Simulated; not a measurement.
# CH5Ga: reaction (1,2-elimination)

Method: RKS B3LYP-D4/def2-SVP.

**1. Starting point**

Bond lengths: Ga1–C3 2.054 Å, Ga1–H5 1.710 Å, C3–H6 1.103 Å, C3–H7 1.096 Å. Angles: Ga1–C3–H6 108.7°, Ga1–C3–H7 128.4°, H6–C3–H7 104.8°, C3–Ga1–H5 161.8°.

As a file:

```xyz
7

Ga    0.3971   -0.2765    1.0580
H     1.2235   -0.8479   -0.6925
C    -0.6964    0.3605   -0.5595
H     0.3866   -0.4127   -0.9934
H     0.9272   -0.5236    2.6649
H    -0.4611    1.4208   -0.7510
H    -1.7768    0.2795   -0.7264
```

**2. A restrained relaxation towards end A**

Springs on the bonds that form and break draw the guess towards this end; the thresholds are loose.

input.yaml reads:

```yaml
crystal:
  periodic: [false, false, false]
  atoms:
    - { symbol: Ga, position_ang: [0.3971, -0.2765, 1.058] }
    - { symbol: H, position_ang: [1.2235, -0.8479, -0.6925] }
    - { symbol: C, position_ang: [-0.6964, 0.3605, -0.5595] }
    - { symbol: H, position_ang: [0.3866, -0.4127, -0.9934] }
    - { symbol: H, position_ang: [0.9272, -0.5236, 2.6649] }
    - { symbol: H, position_ang: [-0.4611, 1.4208, -0.751] }
    - { symbol: H, position_ang: [-1.7768, 0.2795, -0.7264] }
basis:
  gaussian: { orbitals: def2-SVP }
hamiltonian:
  xc: b3lyp
  dispersion: d4
relax:
  f_tol: 0.15
  max_steps: 25
  restrain:
    - { distance: [3, 1], at: 1.92, k: 30.0 }
    - { distance: [0, 1], at: 1.53, k: 30.0 }
    - { distance: [3, 2], at: 1.07, k: 30.0 }
```

The run is started by

```
$ dft run input.yaml --threads 1 --pin off --max-ram 2048MiB --backend cpu --events-out ev --progress --plain --runs-dir out
```

Q: Estimate wall time and peak memory on 1 thread of Arm Neoverse N1, shared host.

About 31 s, with a peak of 0.15 GiB.
